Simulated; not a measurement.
# 3 C2H4 + 3 NH3 in a periodic box: molecular dynamics

The plan is to see how the packed molecules move, order and perhaps react. The start is relaxed first. Runs: 300 steps of 0.5 fs under a Langevin thermostat at 350 K; 400 steps of 0.75 fs under a Nosé-Hoover thermostat at 350 K. The molecules were packed at random to 0.687 g/cm³.

Method: DFT PBE, plane waves, PAW, scalar-relativistic, no spin polarisation.

## Step 1: The structure to begin with

The cell holds 30 atoms (C6H21N3): a = 6.887 Å, b = 6.887 Å, c = 6.887 Å, α = 90.00°, β = 90.00°, γ = 90.00°.

The coordinates stand in the first input below.

## Step 2: Relaxing the start

input.yaml

```yaml
accuracy: low
crystal:
  lattice:
    - [6.887311, 0.0, 0.0]
    - [0.0, 6.887311, 0.0]
    - [0.0, 0.0, 6.887311]
  atoms:
    - { symbol: C, position: [0.2302316, 0.4112882, 0.4198373] }
    - { symbol: C, position: [0.12044, 0.4152993, 0.2601522] }
    - { symbol: H, position: [0.176867, 0.4639705, 0.5583461] }
    - { symbol: H, position: [0.377389, 0.3551793, 0.4177444] }
    - { symbol: H, position: [-0.0267175, 0.4714083, 0.2622451] }
    - { symbol: H, position: [0.1738045, 0.362617, 0.1216433] }
    - { symbol: C, position: [0.5679453, 0.8210626, 0.5315737] }
    - { symbol: C, position: [0.4596349, 0.8983373, 0.3906228] }
    - { symbol: H, position: [0.6205336, 0.9074054, 0.6523515] }
    - { symbol: H, position: [0.6078843, 0.6687057, 0.5312074] }
    - { symbol: H, position: [0.4196959, 1.0506942, 0.3909891] }
    - { symbol: H, position: [0.4070466, 0.8119945, 0.2698449] }
    - { symbol: C, position: [0.0041603, 0.8120159, 0.7767519] }
    - { symbol: C, position: [0.0831322, 0.9877699, 0.7978137] }
    - { symbol: H, position: [0.0170296, 0.7310426, 0.6422691] }
    - { symbol: H, position: [-0.0761733, 0.7428459, 0.8932419] }
    - { symbol: H, position: [0.1634658, 1.0569398, 0.6813236] }
    - { symbol: H, position: [0.0702628, 1.0687431, 0.9322965] }
    - { symbol: "N", position: [0.3794785, 0.1909705, 0.996383] }
    - { symbol: H, position: [0.4721774, 0.2919909, 1.0511301] }
    - { symbol: H, position: [0.4338939, 0.0593308, 1.0351825] }
    - { symbol: H, position: [0.3912692, 0.1991022, 0.8494465] }
    - { symbol: "N", position: [0.9023276, 0.9852488, 0.2668411] }
    - { symbol: H, position: [0.9080689, 1.1302615, 0.2397521] }
    - { symbol: H, position: [1.0184336, 0.925511, 0.197948] }
    - { symbol: H, position: [0.7822871, 0.9347411, 0.1973091] }
    - { symbol: "N", position: [0.3281587, 0.5826099, 0.9097498] }
    - { symbol: H, position: [0.3303643, 0.7195188, 0.8545542] }
    - { symbol: H, position: [0.4491401, 0.5152468, 0.8585524] }
    - { symbol: H, position: [0.2130862, 0.5144758, 0.8472076] }
basis:
  ecutwfc: 420.0
kpoints:
  mp_grid: { grid: [1, 1, 1] }
hamiltonian:
  xc: pbe
scf:
  occupations: { method: fermi_dirac, width: 0.05 }
  lower_state_search: "off"
relax:
  f_tol: 0.3
  max_steps: 15
  adjacent_minimum: "off"
```

Command:

```bash
> dft run input.yaml --threads 1 --pin off --max-ram 3072MiB --backend cpu --events-out ev --progress --plain --runs-dir out
```

Log, cut to the lines that bear on the results:

```text
Warning: RAYON_NUM_THREADS=1 ignored (pool sized by the plan → 1); use --threads N
[...]
Pseudopotentials: kind: paw
Pseudopotential: C, paw, valence charge 4, recommended cutoff 420 eV (normal), C.paw
Pseudopotential: H, paw, valence charge 1, recommended cutoff 420 eV (normal), H.paw
Pseudopotential: N, paw, valence charge 5, recommended cutoff 420 eV (normal), N.paw
Functional definition: PBE
[...]
Crystal: 30 atoms, lattice volume = 326.700 Å³
Basis set: ecut = 420 eV, 6403 PW (Γ), exchange–correlation on 96×96×96 points (8 copies of the dense FFT grid, shifted against one another)
Bands: 60, of which v1, the nominal top of the filled ones, is band 30 counted from 1 (29 counted from 0)
Symmetry: 1 space group operations
Space group: P1 (ITA 1), of the structure as read, at distance tolerance 6.9e-5 Å
k-points: 1
[...]
SCF iter   1: F=—  HF=-2993.226305 eV  |F-HF|=—  |Δ(HF+E_count)|=         —  Δρ=3.82e-3  dr2=6.00e-2  ethr=1.77e-3  ⟨swp⟩=6.0  Hψ=288  notcnv=0  defer=13
[...]
relax step   1: F+E_penalty+E_count = -2993.22416019 eV  Δ(F+E_penalty+E_count) = +0.000e0 eV  max|allowed force component| = 5.591e-1 eV/Å  Δτ_max = 0.0000 Å  (6 SCF iters, dr2 threshold 1.00e-4 eV, accepted)
[...]
relax step   4: F+E_penalty+E_count = -2993.89522133 eV  Δ(F+E_penalty+E_count) = -1.402e-1 eV  max|allowed force component| = 6.488e-1 eV/Å  Δτ_max = 0.2000 Å  (6 SCF iters, dr2 threshold 1.00e-4 eV, accepted)
[...]
relax step   5: F+E_penalty+E_count = -2993.98334375 eV  Δ(F+E_penalty+E_count) = -8.812e-2 eV  max|allowed force component| = 6.085e-1 eV/Å  Δτ_max = 0.1942 Å  (6 SCF iters, dr2 threshold 1.00e-4 eV, accepted)
```

## Step 3: The log goes on: start relaxed

Output, continued:

```text
preconditioner: auto → Resta (q_TF=auto, 2.057 Å⁻¹)  ε∞=2.1  [insulator: Δε(μ)=4.449 eV  Ē_g=14.956 eV  σ=0.050 eV  W_gap=1.00  n_scr=56 (ndim 8)  ℏωp=15.9 eV  f_vac=0.201  D(μ)=0.00/eV (n_scr^D=0)  ε∞_Penn≈2.1]
relax step   6: F+E_penalty+E_count = -2994.08109169 eV  Δ(F+E_penalty+E_count) = -9.775e-2 eV  max|allowed force component| = 2.331e-1 eV/Å  Δτ_max = 0.2000 Å  (6 SCF iters, dr2 threshold 1.00e-4 eV, accepted)
preconditioner: auto → Resta (q_TF=auto, 2.057 Å⁻¹)  ε∞=2.1  [insulator: Δε(μ)=4.443 eV  Ē_g=14.943 eV  σ=0.050 eV  W_gap=1.00  n_scr=56 (ndim 8)  ℏωp=15.9 eV  f_vac=0.197  D(μ)=0.00/eV (n_scr^D=0)  ε∞_Penn≈2.1]
relax step   7: F+E_penalty+E_count = -2994.08110029 eV  Δ(F+E_penalty+E_count) = -8.591e-6 eV  max|allowed force component| = 2.334e-1 eV/Å  Δτ_max = 0.0000 Å  (4 SCF iters, accepted)
preconditioner: auto → Resta (q_TF=auto, 2.057 Å⁻¹)  ε∞=2.1  [insulator: Δε(μ)=4.483 eV  Ē_g=14.942 eV  σ=0.050 eV  W_gap=1.00  n_scr=56 (ndim 8)  ℏωp=15.9 eV  f_vac=0.199  D(μ)=0.00/eV (n_scr^D=0)  ε∞_Penn≈2.1]
relax step   8: F+E_penalty+E_count = -2994.12274772 eV  Δ(F+E_penalty+E_count) = -4.165e-2 eV  max|allowed force component| = 4.017e-1 eV/Å  Δτ_max = 0.1937 Å  (8 SCF iters, accepted)
preconditioner: auto → Resta (q_TF=auto, 2.057 Å⁻¹)  ε∞=2.1  [insulator: Δε(μ)=4.485 eV  Ē_g=14.916 eV  σ=0.050 eV  W_gap=1.00  n_scr=56 (ndim 8)  ℏωp=15.9 eV  f_vac=0.195  D(μ)=0.00/eV (n_scr^D=0)  ε∞_Penn≈2.1]
relax step   9: F+E_penalty+E_count = -2994.15580175 eV  Δ(F+E_penalty+E_count) = -3.305e-2 eV  max|allowed force component| = 4.532e-1 eV/Å  Δτ_max = 0.1964 Å  (6 SCF iters, dr2 threshold 1.00e-4 eV, accepted)
preconditioner: auto → Resta (q_TF=auto, 2.057 Å⁻¹)  ε∞=2.1  [insulator: Δε(μ)=4.521 eV  Ē_g=14.969 eV  σ=0.050 eV  W_gap=1.00  n_scr=56 (ndim 8)  ℏωp=15.9 eV  f_vac=0.192  D(μ)=0.00/eV (n_scr^D=0)  ε∞_Penn≈2.1]
relax step  10: F+E_penalty+E_count = -2994.18943653 eV  Δ(F+E_penalty+E_count) = -3.363e-2 eV  max|allowed force component| = 2.295e-1 eV/Å  Δτ_max = 0.2000 Å  (6 SCF iters, dr2 threshold 1.00e-4 eV, accepted)
preconditioner: auto → Resta (q_TF=auto, 2.057 Å⁻¹)  ε∞=2.1  [insulator: Δε(μ)=4.537 eV  Ē_g=14.954 eV  σ=0.050 eV  W_gap=1.00  n_scr=56 (ndim 8)  ℏωp=15.9 eV  f_vac=0.191  D(μ)=0.00/eV (n_scr^D=0)  ε∞_Penn≈2.1]
relax step  11: F+E_penalty+E_count = -2994.18944034 eV  Δ(F+E_penalty+E_count) = -3.812e-6 eV  max|allowed force component| = 2.296e-1 eV/Å  Δτ_max = 0.0000 Å  (4 SCF iters, accepted)
preconditioner: auto → Resta (q_TF=auto, 2.057 Å⁻¹)  ε∞=2.1  [insulator: Δε(μ)=4.532 eV  Ē_g=14.945 eV  σ=0.050 eV  W_gap=1.00  n_scr=56 (ndim 8)  ℏωp=15.9 eV  f_vac=0.194  D(μ)=0.00/eV (n_scr^D=0)  ε∞_Penn≈2.1]
relax step  12: F+E_penalty+E_count = -2994.20938988 eV  Δ(F+E_penalty+E_count) = -1.995e-2 eV  max|allowed force component| = 2.382e-1 eV/Å  Δτ_max = 0.1930 Å  (8 SCF iters, accepted)
Free energy (F): -2994.209390 eV
Harris-Foulkes:  -2994.209390 eV  (|F-HF|=4.52e-10)
Internal energy: -2994.209390 eV  (E = F + TS)
E sigma→0 (E₀):  -2994.209390 eV
Fermi energy:    0.032892 eV
--- Per-component energies (eV) ---
  E_band       = -494.474523
  E_kinetic    = 1222.292212
  E_local      = -3310.268282  (includes V_loc(G=0)·N_el)
  E_nonlocal   = 338.905162
  E_hartree    = 1095.306783
  E_xc         = -652.015179
  E_vxc        = -821.352696  (∫ρ·V_xc dr)
  E_paw        = -991.351899  (= ΣΔE_a)
  E_vpaw       = -114.633889  (= ΣTr[D̂ρ^β])
  E_aug_tail   = -0.028061  (compensation charges beyond the density's cutoff)
  E_ewald      = -697.050126
  E_smearing   = -0.000000  (= −TS)
  E_closure    = 0.000000  (closes the sum)
  Σ components = -2994.209390   (vs F -2994.209390, Δ=0.00e0)
--- Forces (eV/Å), atoms counted from 1 ---
  atom   1  C     -0.03359619     0.00479201    -0.06531186
  atom   2  C      0.10154963     0.01069893     0.03517631
  atom   3  H      0.00973696    -0.03242762    -0.06670573
  atom   4  H     -0.09142302     0.02805362     0.02237068
  atom   5  H      0.06400359    -0.03757956    -0.01536069
[...]
  atom   6  H     -0.03934764     0.02587780     0.07831867
  atom   7  C      0.03259681    -0.05393744     0.19057262
  atom   8  C     -0.18189797     0.09608407    -0.09782198
  atom   9  H     -0.04693566    -0.09672494    -0.17543645
  atom  10  H     -0.01971246     0.11937862     0.01073570
  atom  11  H      0.16338729    -0.12675621    -0.10013098
  atom  12  H     -0.00218348     0.06351735     0.18542826
  atom  13  C      0.01572620    -0.02982009     0.00522816
  atom  14  C     -0.00849746     0.01875182     0.01641663
  atom  15  H      0.01202982    -0.01962319     0.02996965
  atom  16  H     -0.01131489    -0.00465080     0.00697559
  atom  17  H     -0.00698094     0.02683344     0.00112252
  atom  18  H      0.00233860    -0.03114162     0.02134348
  atom  19  N      0.09163150    -0.14153376     0.04628974
  atom  20  H     -0.06142666    -0.07022662    -0.01263641
  atom  21  H      0.05693114     0.23822082    -0.12993677
  atom  22  H     -0.04731882    -0.01987059     0.11084201
  atom  23  N      0.03495256     0.02441121    -0.17945907
  atom  24  H     -0.03651135    -0.02270371    -0.01700214
  atom  25  H     -0.08366212    -0.00302325     0.01625309
  atom  26  H      0.08227388     0.02452094     0.08202915
  atom  27  N     -0.18780312    -0.05886967    -0.04855496
  atom  28  H      0.15689412    -0.10639061     0.07163543
  atom  29  H     -0.06934279     0.05035912     0.12515696
  atom  30  H      0.10402596     0.12384704    -0.14742140
  max |Σ_I F_I| component: 1.23e-4 eV/Å
--- Relaxed structure (12 steps of the walk, 12 accepted, 0 SCFs on fresh bases) ---
  F+E_penalty+E_count = -2994.20938988 eV   max|allowed force component| = 2.382e-1 eV/Å
  atoms:
    - { symbol: C, position: [0.20123880702613742, 0.40229324499725366, 0.40512449257565736] }
    - { symbol: C, position: [0.05923765091876353, 0.40019535707676945, 0.27339307763721765] }
    - { symbol: H, position: [0.1779064699159093, 0.45406733272550986, 0.5533248776751329] }
    - { symbol: H, position: [0.3487204640616959, 0.35549900721621824, 0.36788125019969226] }
    - { symbol: H, position: [-0.08717866264488741, 0.4521829772140905, 0.3073022826400219] }
    - { symbol: H, position: [0.08697981490104092, 0.35149699282296304, 0.12459586763540616] }
    - { symbol: C, position: [0.544252813319018, 0.8277500281355721, 0.5124037605997168] }
    - { symbol: C, position: [0.40160958338159347, 0.8788679632906438, 0.39239835499957265] }
    - { symbol: H, position: [0.5615346812354713, 0.8929099038194762, 0.6567418762718328] }
    - { symbol: H, position: [0.6508440220774603, 0.7177390249163547, 0.4713752347957469] }
    - { symbol: H, position: [0.29294905251372416, 0.9870345309260334, 0.4349005326620432] }
    - { symbol: H, position: [0.38782774406688086, 0.8114181249620884, 0.24860007888799393] }
    - { symbol: C, position: [-0.009590538746167158, 0.845575128898643, 0.7371565730590945] }
    - { symbol: C, position: [0.03370846473572036, 1.0304515964865544, 0.7736008764136244] }
    - { symbol: H, position: [-0.003666382321856665, 0.7882442565206459, 0.5893883897792624] }
    - { symbol: H, position: [-0.05514969238309901, 0.7459648519609096, 0.8520077107230731] }
    - { symbol: H, position: [0.07827271440650399, 1.1291190758384584, 0.6578514524313774] }
    - { symbol: H, position: [0.026941600503540036, 1.0930863145739758, 0.9191330663044398] }
    - { symbol: N, position: [0.50706127736229, 0.19153013326648793, 1.0002639345275424] }
    - { symbol: H, position: [0.6192292318596332, 0.2633256793461953, 1.0664845560948304] }
    - { symbol: H, position: [0.49930808363214496, 0.057242541378581153, 1.064888064935395] }
    - { symbol: H, position: [0.5526929255359994, 0.16705795899304454, 0.8606524958368951] }
    - { symbol: N, position: [0.9013457066953401, 0.9018564908564756, 0.25627595028653455] }
    - { symbol: H, position: [0.8641864325330297, 1.0183299821348408, 0.3399602227710408] }
    - { symbol: H, position: [1.0269857375398732, 0.9390364666985167, 0.18648242256693695] }
    - { symbol: H, position: [0.7957865417526658, 0.88972692820227, 0.15238106960466663] }
    - { symbol: N, position: [0.41296238002986413, 0.6470053192005312, 0.9322617342397952] }
    - { symbol: H, position: [0.2978713151940926, 0.7271613629629139, 0.881320232042646] }
    - { symbol: H, position: [0.47616946080937755, 0.5894221115148934, 0.810430349003041] }
    - { symbol: H, position: [0.3552804000882391, 0.5307369130630883, 1.0057301127997689] }
```

Run time: 22 s. Hardware: 1 thread of Arm Neoverse V1, shared host; peak memory 0.37 GiB.

The steps of the relaxation:

| step | energy from step 1 (eV/cell) | largest force component (eV/Å) |
| --- | --- | --- |
| 1 | 0.0000 | 0.5591 |
| 2 | -0.3863 | 0.6487 |
| 3 | -0.5308 | 1.1672 |
| 4 | -0.6711 | 0.6488 |
| 5 | -0.7592 | 0.6085 |
| 6 | -0.8569 | 0.2331 |
| 7 | -0.8569 | 0.2334 |
| 8 | -0.8986 | 0.4017 |
| 9 | -0.9316 | 0.4532 |
| 10 | -0.9653 | 0.2295 |
| 11 | -0.9653 | 0.2296 |
| 12 | -0.9852 | 0.2382 |

Step 1 is the start. Steps 7, 11 solve the same geometry again.

The atom that moved most is H30, by 1.47 Å.

## Step 4: Run 1

300 steps of 0.5 fs under a Langevin thermostat at 350 K, from the relaxed start. H is given a mass of 2.014 u.

input.yaml

```yaml
accuracy: low
crystal:
  lattice:
    - [6.887311, 0.0, 0.0]
    - [0.0, 6.887311, 0.0]
    - [0.0, 0.0, 6.887311]
  atoms:
    - { symbol: C, position: [0.20123881, 0.40229324, 0.40512449] }
    - { symbol: C, position: [0.05923765, 0.40019536, 0.27339308] }
    - { symbol: H, position: [0.17790647, 0.45406733, 0.55332488] }
    - { symbol: H, position: [0.34872046, 0.35549901, 0.36788125] }
    - { symbol: H, position: [-0.08717866, 0.45218298, 0.30730228] }
    - { symbol: H, position: [0.08697981, 0.35149699, 0.12459587] }
    - { symbol: C, position: [0.54425281, 0.82775003, 0.51240376] }
    - { symbol: C, position: [0.40160958, 0.87886796, 0.39239835] }
    - { symbol: H, position: [0.56153468, 0.8929099, 0.65674188] }
    - { symbol: H, position: [0.65084402, 0.71773902, 0.47137523] }
    - { symbol: H, position: [0.29294905, 0.98703453, 0.43490053] }
    - { symbol: H, position: [0.38782774, 0.81141812, 0.24860008] }
    - { symbol: C, position: [-0.00959054, 0.84557513, 0.73715657] }
    - { symbol: C, position: [0.03370846, 1.0304516, 0.77360088] }
    - { symbol: H, position: [-0.00366638, 0.78824426, 0.58938839] }
    - { symbol: H, position: [-0.05514969, 0.74596485, 0.85200771] }
    - { symbol: H, position: [0.07827271, 1.12911908, 0.65785145] }
    - { symbol: H, position: [0.0269416, 1.09308631, 0.91913307] }
    - { symbol: "N", position: [0.50706128, 0.19153013, 1.00026393] }
    - { symbol: H, position: [0.61922923, 0.26332568, 1.06648456] }
    - { symbol: H, position: [0.49930808, 0.05724254, 1.06488806] }
    - { symbol: H, position: [0.55269293, 0.16705796, 0.8606525] }
    - { symbol: "N", position: [0.90134571, 0.90185649, 0.25627595] }
    - { symbol: H, position: [0.86418643, 1.01832998, 0.33996022] }
    - { symbol: H, position: [1.02698574, 0.93903647, 0.18648242] }
    - { symbol: H, position: [0.79578654, 0.88972693, 0.15238107] }
    - { symbol: "N", position: [0.41296238, 0.64700532, 0.93226173] }
    - { symbol: H, position: [0.29787132, 0.72716136, 0.88132023] }
    - { symbol: H, position: [0.47616946, 0.58942211, 0.81043035] }
    - { symbol: H, position: [0.3552804, 0.53073691, 1.00573011] }
basis:
  ecutwfc: 420.0
kpoints:
  mp_grid: { grid: [1, 1, 1] }
hamiltonian:
  xc: pbe
scf:
  occupations: { method: fermi_dirac, width: 0.05 }
  lower_state_search: "off"
md:
  timestep: 0.5
  n_steps: 300
  ensemble: nvt_langevin
  temperature: 350.0
  initial_velocities: maxwell_boltzmann
  seed: 75189
  friction: 0.02
  masses: [{ species: H, mass: 2.014 }]
```

Command:

```bash
> dft run input.yaml --threads 1 --pin off --max-ram 3072MiB --backend cpu --events-out ev --progress --plain --runs-dir out
```

Log, cut to the lines that bear on the results:

```text
Warning: md: disabling space-group detection — thermal motion breaks the input geometry's symmetry, so no spatial operation reduces the k-mesh or symmetrises the density; time reversal is kept, so that k and −k are solved as one point where they differ and the mesh holds both, and exact [...]
Warning: RAYON_NUM_THREADS=1 ignored (pool sized by the plan → 1); use --threads N
[...]
[... 3 set-up lines as earlier in the session ...]
[...]
Bands: 60, of which v1, the nominal top of the filled ones, is band 30 counted from 1 (29 counted from 0)
[... 1 set-up line as earlier in the session ...]
k-points: 1
[...]
SCF iter   1: F=—  HF=-2994.210871 eV  |F-HF|=—  |Δ(HF+E_count)|=         —  Δρ=3.09e-3  dr2=3.61e-2  ethr=1.77e-3  ⟨swp⟩=6.0  Hψ=283  notcnv=0  defer=14
[...]
md step     0: t =     0.00 fs  T =   338.3 K  F+E_penalty+E_count = -2994.20938993 eV  E_kin = 1.311989 eV  (8 SCF iters)
[...]
md step     6: t =     3.00 fs  T =   254.3 K  F+E_penalty+E_count = -2993.78386242 eV  E_kin = 0.986255 eV  (5 SCF iters)
md step     7: t =     3.50 fs  T =   223.1 K  F+E_penalty+E_count = -2993.71895025 eV  E_kin = 0.865278 eV  (5 SCF iters)
```

## Step 5: More of the same log: dynamics from the start

The log, continued, cut to the lines that bear on the results:

```text
md step     8: t =     4.00 fs  T =   207.8 K  F+E_penalty+E_count = -2993.67578694 eV  E_kin = 0.805773 eV  (5 SCF iters)
[...]
md step    25: t =    12.50 fs  T =   273.6 K  F+E_penalty+E_count = -2993.57727550 eV  E_kin = 1.060821 eV  (5 SCF iters)
[...]
md step    42: t =    21.00 fs  T =   338.6 K  F+E_penalty+E_count = -2993.65467863 eV  E_kin = 1.312972 eV  (6 SCF iters)
[...]
  atom   3  H      0.64932786     0.10527680    -0.43300556
  atom   4  H      0.44866211    -0.21829100    -0.03716087
  atom   5  H      1.05145341    -0.77849305    -0.98559470
  atom   6  H     -0.71184856     0.38533034     0.33201145
  atom   7  C     -0.57894307     1.17648688    -1.26437659
  atom   8  C      0.90466092     0.23233924     2.56992526
[...]
--- MD trajectory: 300 steps, t = 0.0 → 150.0 fs ---
  final state: T = 310.4 K   F+E_penalty+E_count = -2993.17309607 eV   E_kin = 1.203766 eV
```

Wall time 7.1 min (1 thread of Arm Neoverse V1, shared host); peak memory 0.37 GiB.

## Step 6: The trajectory

The trajectory, every 16 steps (energies from step 0); msd is the mean square displacement from the start, the centre of mass held:

| time (fs) | T (K) | potential energy change (meV/atom) | msd H (Å²) | msd N (Å²) | msd C (Å²) |
| --- | --- | --- | --- | --- | --- |
| 0.0 | 338 | 0.0 | 0.000 | 0.000 | 0.000 |
| 8.0 | 225 | 22.0 | 0.015 | 0.004 | 0.002 |
| 16.0 | 255 | 24.5 | 0.031 | 0.018 | 0.007 |
| 24.0 | 311 | 21.4 | 0.055 | 0.038 | 0.018 |
| 32.0 | 286 | 28.5 | 0.086 | 0.050 | 0.034 |
| 40.0 | 264 | 32.2 | 0.115 | 0.072 | 0.046 |
| 48.0 | 263 | 33.5 | 0.136 | 0.104 | 0.055 |
| 56.0 | 315 | 31.8 | 0.159 | 0.130 | 0.061 |
| 64.0 | 258 | 33.2 | 0.180 | 0.137 | 0.065 |
| 72.0 | 287 | 30.4 | 0.221 | 0.139 | 0.063 |
| 80.0 | 299 | 33.8 | 0.244 | 0.136 | 0.063 |
| 88.0 | 371 | 25.2 | 0.244 | 0.138 | 0.064 |
| 96.0 | 314 | 32.3 | 0.256 | 0.141 | 0.066 |
| 104.0 | 273 | 31.2 | 0.278 | 0.141 | 0.067 |
| 112.0 | 328 | 26.5 | 0.297 | 0.127 | 0.061 |
| 120.0 | 346 | 33.0 | 0.311 | 0.130 | 0.054 |
| 128.0 | 352 | 33.0 | 0.313 | 0.136 | 0.053 |
| 136.0 | 310 | 35.3 | 0.344 | 0.131 | 0.046 |
| 144.0 | 297 | 31.7 | 0.373 | 0.135 | 0.047 |
| 150.0 | 310 | 34.5 | 0.380 | 0.129 | 0.047 |

time (fs), T (K) and a bar:
```
      0.0        338 ##########################
      6.5        260 #####
     13.0        283 ###########
     19.5        301 ################
     26.0        298 ###############
     32.5        294 ##############
     39.0        240 
     45.5        303 #################
     52.0        264 ######
     58.5        270 ########
     65.0        261 #####
     71.5        304 #################
     78.5        314 ###################
     85.0        331 ########################
     91.5        329 #######################
     98.0        306 #################
    104.5        282 ###########
    111.0        342 ###########################
    117.5        271 ########
    124.0        355 ##############################
    130.5        343 ###########################
    137.0        270 ########
    143.5        300 ################
    150.0        310 ##################
```

Pair distribution over the second half of the run:

| r (Å) | g H–H | g C–H | g H–N |
| --- | --- | --- | --- |
| 0.68 | 0.00 | 0.00 | 0.00 |
| 0.84 | 0.00 | 0.00 | 0.00 |
| 1.00 | 0.00 | 5.61 | 19.34 |
| 1.16 | 0.00 | 7.38 | 2.89 |
| 1.32 | 0.00 | 0.00 | 0.00 |
| 1.48 | 0.52 | 0.00 | 0.00 |
| 1.64 | 1.97 | 0.00 | 0.00 |
| 1.80 | 1.31 | 0.00 | 0.00 |
| 1.96 | 0.89 | 0.41 | 0.05 |
| 2.12 | 0.33 | 2.56 | 0.72 |
| 2.28 | 0.45 | 0.55 | 0.37 |
| 2.44 | 0.79 | 0.33 | 0.38 |
| 2.60 | 1.00 | 0.37 | 0.19 |
| 2.76 | 1.07 | 0.89 | 0.63 |
| 2.92 | 1.14 | 0.72 | 0.71 |
| 3.08 | 1.46 | 0.74 | 0.97 |
| 3.24 | 1.03 | 1.13 | 1.45 |
| 3.40 | 1.00 | 1.31 | 1.47 |

First peaks of g(r) (not always the tallest), and, where a minimum follows, the mean number of second-named atoms round a first-named one up to the next minimum:

| pair | peak (Å) | height | minimum (Å) | neighbours |
| --- | --- | --- | --- | --- |
| H–H | 1.64 | 2.0 | 2.12 | 1.9 |
| C–H | 1.08 | 11.8 | 1.32 | 2.0 |
| H–N | 1.00 | 19.3 | 1.24 | 0.4 |

(Continued in part 2 of 2.)
